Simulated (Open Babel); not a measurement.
# C2H8BClSi (SMILES C[SiH2]BCCl) at a cheminformatics rule (output format gjf)

We compute a change of file format of C2H8BClSi. 

Program for the calculation: Open Babel 3.2.1.

3 further runs of the same task are left out: 1 that didn't finish, 2 set aside as unsound or not needed.

**1. The system as given**

C2H8BClSi: 13 atoms, total charge 0, spin state singlet. SMILES: `C[SiH2]BCCl`. The shape comes from a force field and isn't a relaxed structure. This is one conformer, not always the lowest.

Bond lengths: C1–Si2 1.813 Å, Si2–B3 1.931 Å, B3–C4 1.649 Å, C4–Cl5 1.708 Å, C1–H6 1.170 Å, C1–H7 1.136 Å, C1–H8 1.078 Å, Si2–H9 1.453 Å, Si2–H10 1.477 Å, B3–H11 1.209 Å, C4–H12 1.080 Å, C4–H13 1.192 Å. Some angles: C1–Si2–B3 109.7°, Si2–B3–C4 120.9°, B3–C4–Cl5 111.5°, C1–Si2–H9 109.7°, C1–Si2–H10 110.5°, B3–Si2–H9 108.6°, B3–Si2–H10 108.5°, Si2–C1–H6 110.2°, Si2–C1–H7 111.1°, Si2–C1–H8 113.3°.

**2. A change of file format at a cheminformatics rule (output format gjf)**

File input.xyz:

```xyz
13
molecule
C     -1.205100    -0.626300    -1.385800
Si    -0.197700    -1.244200    -0.010700
B      0.233400     0.209000     1.184900
C      1.147300     1.483000     0.675100
Cl     2.606900     1.597400     1.554300
H     -2.179500    -0.121700    -0.978600
H     -0.664500     0.197300    -1.951900
H     -1.481200    -1.393500    -2.091300
H      1.041200    -1.803100    -0.525000
H     -0.934900    -2.273800     0.748800
H     -0.075000     0.146300     2.352200
H      1.309700     1.381000    -0.388100
H      0.419900     2.413800     0.830900
```

Run with:

```sh
obabel input.xyz -ogjf -O result.gjf
```

Standard output:

```text
1 molecule converted
```

It wrote result.gjf:

```text
!Put Keywords Here, check Charge and Multiplicity.
#

 molecule

0  1
C          -1.20510        -0.62630        -1.38580
Si         -0.19770        -1.24420        -0.01070
B           0.23340         0.20900         1.18490
C           1.14730         1.48300         0.67510
Cl          2.60690         1.59740         1.55430
H          -2.17950        -0.12170        -0.97860
H          -0.66450         0.19730        -1.95190
H          -1.48120        -1.39350        -2.09130
H           1.04120        -1.80310        -0.52500
H          -0.93490        -2.27380         0.74880
H          -0.07500         0.14630         2.35220
H           1.30970         1.38100        -0.38810
H           0.41990         2.41380         0.83090
```

Wall time 0.02 s (1 thread of AMD EPYC 9R45 (Zen 5), shared host).
